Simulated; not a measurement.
# Rb alone in a box

A gas-phase reference: Rb in a box wide enough to part it from its images, to get its energy.

Program: an electronic-structure code. Level of theory: DFT RPBE, scalar-relativistic, plane waves, PAW. These are calculated values, not measurements.

### Step 1. The structure to begin with

Coordinates:

```xyz
1

Rb    7.5000    7.7500    8.0000
```

### Step 2. Single point

input.yaml reads:

```yaml
crystal:
  lattice:
    - [15.0, 0.0, 0.0]
    - [0.0, 15.5, 0.0]
    - [0.0, 0.0, 16.0]
  atoms:
    - { symbol: Rb, position: [0.5, 0.5, 0.5], spin: 1.0 }
  symmetry: { detect: false }
basis:
  ecutwfc: 420
kpoints:
  mp_grid: { grid: [1, 1, 1] }
hamiltonian:
  xc: rpbe
scf:
  occupations: { method: gaussian, width: 0.005 }
output:
  forces: true
  eigenvalues: true
  populations: true
magnetization:
  spin_polarized: true
```

Command:

```
dft run input.yaml --threads 1 --pin off --max-ram 2560MiB --backend cpu --events-out ev --progress --plain --runs-dir out
```

Log:

```text
Warning: RAYON_NUM_THREADS=1 ignored (pool sized by the plan → 1); use --threads N
Engine: dft, aarch64-unknown-linux-gnu
Pseudopotentials: kind: paw
Pseudopotential: Rb, paw, valence charge 9, recommended cutoff 420 eV (normal), Rb.paw
Functional definition: RPBE
  parameter kappa = 0.804
  parameter beta = 0.06672455060314922
  exchange = rpbe_x(kappa = kappa, mu = beta*pi^2/3)
  correlation = pbe_c(beta = beta)
Crystal: 1 atoms, lattice volume = 3720.000 Å³
Basis set: ecut = 420 eV, 72689 PW (Γ), exchange–correlation on 216×216×216 points (8 copies of the dense FFT grid, shifted against one another)
Bands: 9, of which v1, the nominal top of the filled ones, is band 5 counted from 1 (4 counted from 0)
Symmetry: 1 space group operations
k-points: 1
Non-local potential: Rb, projectors of the file, l = 0: 3, l = 1: 2, l = 2: 2
PAW form: soft (Blöchl's): semilocal exchange-correlation on the pseudo side does not see the compensation charge
PAW frozen core: Rb, regenerated for the run's functional, and the local potential with it (the file was generated under x = pbe(κ = 0.804, μ = 0.2195149727645171), c = pbe(β = 0.06672455060314922))
PAW one-centre angular grid: Rb, 110 points (default); XC on 64 Gauss nodes
Initial density: superposition of atomic densities (neutral atoms: chi_scale 0, normalization atom)
Starting moments: Σ|m| = 1 μB on 1 of 1 site
Initial wavefunctions: pseudopotential atomic-orbital guess
Functional: x = rpbe, c = pbe(β = 0.06672455060314922)
iter 1 solved again at ethr=1.03e-4 eV; its pass at ethr=3.10e-3 eV (dr2=9.26e-3 eV) is discarded
SCF iter   1: F=—  HF=-3273.207234 eV  |F-HF|=—  |Δ(HF+E_count)|=         —  Δρ=2.69e-3 (↑2.69e-3 ↓2.44e-3)  dr2=8.56e-3  dr2_m=2.24e-1  M=1.000 μB ∫|m|=1.000 μB  β_m=0.30  ethr=1.03e-4  ⟨swp⟩=3.0  Hψ=247  notcnv=0
preconditioner: auto → Resta (q_TF=auto, 1.000 Å⁻¹)  ε∞=1.2  [insulator: Δε(μ)=0.122 eV  Ē_g=1.492 eV  σ=0.005 eV  W_gap=1.00  n_scr=72 (ndim 8)  ℏωp=0.6 eV  f_vac=0.845  D(μ)=0.00/eV (n_scr^D=0)  ε∞_Penn≈1.2  vacuum switching on, ρ_ref=1.6e-4 e/Å³]
spin=Collinear: Resta preconditioning applied to the charge; magnetization (m = ρ↑ − ρ↓) channel mixes plain (no charge-response kernel on spin).
SCF iter   2: F=—  HF=-3273.326721 eV  |F-HF|=—  |Δ(HF+E_count)|=   1.19e-1  Δρ=1.89e-3 (↑1.89e-3 ↓1.77e-3)  dr2=3.62e-3  dr2_m=1.14e-1  M=1.000 μB ∫|m|=1.000 μB  β_m=0.30  ethr=9.52e-5  ⟨swp⟩=3.5  Hψ=43  notcnv=0
spin-set hold released at iteration 2 (site moments show no strong build): the magnetisation degrees of freedom join the quasi-Newton model from the next iteration; the mixer history was kept
SCF iter   3: F=—  HF=-3273.375148 eV  |F-HF|=—  |Δ(HF+E_count)|=   4.84e-2  Δρ=1.33e-3 (↑1.28e-3 ↓1.33e-3)  dr2=3.37e-4  dr2_m=5.81e-2  M=1.000 μB ∫|m|=1.000 μB  β_m=0.06  ethr=4.02e-5  ⟨swp⟩=5.5  Hψ=54  notcnv=0
SCF iter   4: F=—  HF=-3273.387293 eV  |F-HF|=—  |Δ(HF+E_count)|=   1.21e-2  Δρ=1.10e-3 (↑1.04e-3 ↓1.10e-3)  dr2=3.42e-4  dr2_m=3.90e-2  M=1.000 μB ∫|m|=1.000 μB  β_m=0.29  ethr=3.75e-6  ⟨swp⟩=5.0  Hψ=52  notcnv=0
SCF iter   5: F=—  HF=-3273.412083 eV  |F-HF|=—  |Δ(HF+E_count)|=   2.48e-2  Δρ=2.36e-4 (↑2.24e-4 ↓2.36e-4)  dr2=5.63e-5  dr2_m=1.80e-3  M=1.000 μB ∫|m|=1.000 μB  β_m=0.57  ethr=3.75e-6  ⟨swp⟩=7.5  Hψ=81  notcnv=0
SCF iter   6: F=—  HF=-3273.417754 eV  |F-HF|=—  |Δ(HF+E_count)|=   5.67e-3  Δρ=2.03e-5 (↑1.37e-5 ↓2.03e-5)  dr2=9.78e-6  dr2_m=8.39e-6  M=1.000 μB ∫|m|=1.000 μB  β_m=0.78  ethr=6.25e-7  ⟨swp⟩=7.0  Hψ=73  notcnv=0  defer=1
SCF iter   7: F=—  HF=-3273.418061 eV  |F-HF|=—  |Δ(HF+E_count)|=   3.07e-4  Δρ=2.74e-6 (↑2.40e-6 ↓2.74e-6)  dr2=5.47e-7  dr2_m=1.67e-7  M=1.000 μB ∫|m|=1.000 μB  β_m=0.86  ethr=1.09e-7  ⟨swp⟩=5.0  Hψ=50  notcnv=0  defer=1
SCF iter   8: F=—  HF=-3273.418072 eV  |F-HF|=—  |Δ(HF+E_count)|=   1.18e-5  Δρ=5.83e-7 (↑5.83e-7 ↓2.47e-7)  dr2=9.68e-8  dr2_m=1.88e-9  M=1.000 μB ∫|m|=1.000 μB  β_m=0.93  ethr=1.11e-9  ⟨swp⟩=11.0  Hψ=170  notcnv=0
SCF iter   9: F=—  HF=-3273.418074 eV  |F-HF|=—  |Δ(HF+E_count)|=   1.10e-6  Δρ=1.86e-7 (↑1.17e-7 ↓1.86e-7)  dr2=5.42e-9  dr2_m=3.33e-10  M=1.000 μB ∫|m|=1.000 μB  β_m=0.91  ethr=1.08e-9  ⟨swp⟩=9.5  Hψ=109  notcnv=0
iter 10 met the thresholds in force, and the SCF goes on: an eigenvalue changes by 16.64 meV, over its tolerance of 10.00 meV (output.eigenvalues, Limitations)
SCF iter  10: F=-3273.418074 eV  HF=-3273.418074 eV  |F-HF|=2.41e-10  |Δ(HF+E_count)|=   1.70e-7  Δρ=3.23e-8 (↑3.23e-8 ↓2.54e-8)  dr2=2.78e-10  dr2_m=1.52e-11  M=1.000 μB ∫|m|=1.000 μB  β_m=0.96  ethr=6.02e-11  ⟨swp⟩=7.5  Hψ=100  notcnv=0
iter 11 met the thresholds in force, and the SCF goes on: an eigenvalue changes by 15.81 meV, over its tolerance of 10.00 meV (output.eigenvalues, Limitations)
SCF iter  11: F=-3273.418074 eV  HF=-3273.418074 eV  |F-HF|=1.18e-10  |Δ(HF+E_count)|=  7.46e-10  Δρ=6.31e-9 (↑6.31e-9 ↓5.80e-9)  dr2=1.09e-11  dr2_m=3.58e-13  M=1.000 μB ∫|m|=1.000 μB  β_m=0.98  ethr=3.09e-12  ⟨swp⟩=3.5  Hψ=81  notcnv=0
SCF iter  12: F=-3273.418074 eV  HF=-3273.418074 eV  |F-HF|=1.82e-11  |Δ(HF+E_count)|=  1.22e-10  Δρ=3.92e-9 (↑3.92e-9 ↓2.78e-9)  dr2=3.68e-12  dr2_m=5.22e-14  M=1.000 μB ∫|m|=1.000 μB  ethr=1.00e-12  ⟨swp⟩=3.0  Hψ=82  notcnv=0
SCF 1 converged in 12 iterations: F = -3273.418074 eV  dr2 = 3.68e-12
iteration 12: the least curvature of the free energy that was read at this close is 0.558 (0.902 in the run's own bands): not negative
SCF converged after 12 iterations
an eigenvalue changed by more than its tolerance at an iteration that met the thresholds in force, so the SCF went on 2 times: the last check was not made
the last check of whether an eigenvalue changes by more than its tolerance under the output density was not made (no_room)
Magnetization: 1.0000 μB (5.0000 up, 4.0000 down)
Absolute magnetization: 1.0025 μB (∫|ρ↑−ρ↓|, with the PAW one-centre terms)
Spin contamination: 0.0001 ħ² per cell (⟨S²⟩ above its minimum at these occupations)
Per-site moments (μB) at R_I (Å): [(0.9954427971710589, 6.1875)]
Free energy (F): -3273.418074 eV
Harris-Foulkes:  -3273.418074 eV  (|F-HF|=1.82e-11)
Internal energy: -3273.418074 eV  (E = F + TS)
E sigma→0 (E₀):  -3273.418074 eV
Fermi energy:    -1.945704 eV
--- Per-component energies (eV) ---
  E_band       = -160.517763
  E_kinetic    = 189.966394
  E_local      = -1199.567206  (includes V_loc(G=0)·N_el)
  E_nonlocal   = 172.528604
  E_hartree    = 423.491875
  E_xc         = -129.069244
  E_vxc        = -134.266698  (∫ρ·V_xc dr)
  E_paw        = -2624.025390  (= ΣΔE_a)
  E_vpaw       = -36.162614  (= ΣTr[D̂ρ^β])
  E_aug_tail   = -0.000001  (compensation charges beyond the density's cutoff)
  E_ewald      = -106.677010
  E_core_change = -0.066094  (= ΣΔE_core)
  E_smearing   = -0.000000  (= −TS)
  E_closure    = 0.000000  (closes the sum)
  Σ components = -3273.418074   (vs F -3273.418074, Δ=0.00e0)
--- Forces (eV/Å), atoms counted from 1 ---
  atom   1  Rb    -0.00000028     0.00000001     0.00000098
  max |Σ_I F_I| component: 9.79e-7 eV/Å
--- Band table (eV) ---
  k-point 0 ↑: bands = ["-31.7427", "-15.8410", "-15.8410", "-15.8409", "-2.2765", "-0.7815", "-0.7755", "-0.7679", "-0.2942"]
  k-point 0 ↓: bands = ["-31.6930", "-15.7610", "-15.7609", "-15.7608", "-1.6149", "0.2202", "0.2316", "0.2409", "0.2515"]
--- Löwdin populations: 1 site ---
  site symbol       q [e]    m [muB]
     0     Rb      8.9732     0.9734
  spilling = 0.002972 (of n_electrons = 9.000000)
```

Wall time 68 s (1 thread of Arm Neoverse V1, shared host); peak memory 2 GiB.

Site by site:

```csv
atom,moment in the atom's sphere (μB),Löwdin electrons
Rb1,1.00,8.97
```

### Step 3. Outcome

| quantity | value |
| --- | --- |
| energy | -3273.4181 eV |
| spin moment | 1.00 μB |
| gap between highest filled and lowest empty level | 0.66 eV |

It carries 1.0 μB, that is 1 unpaired electron.
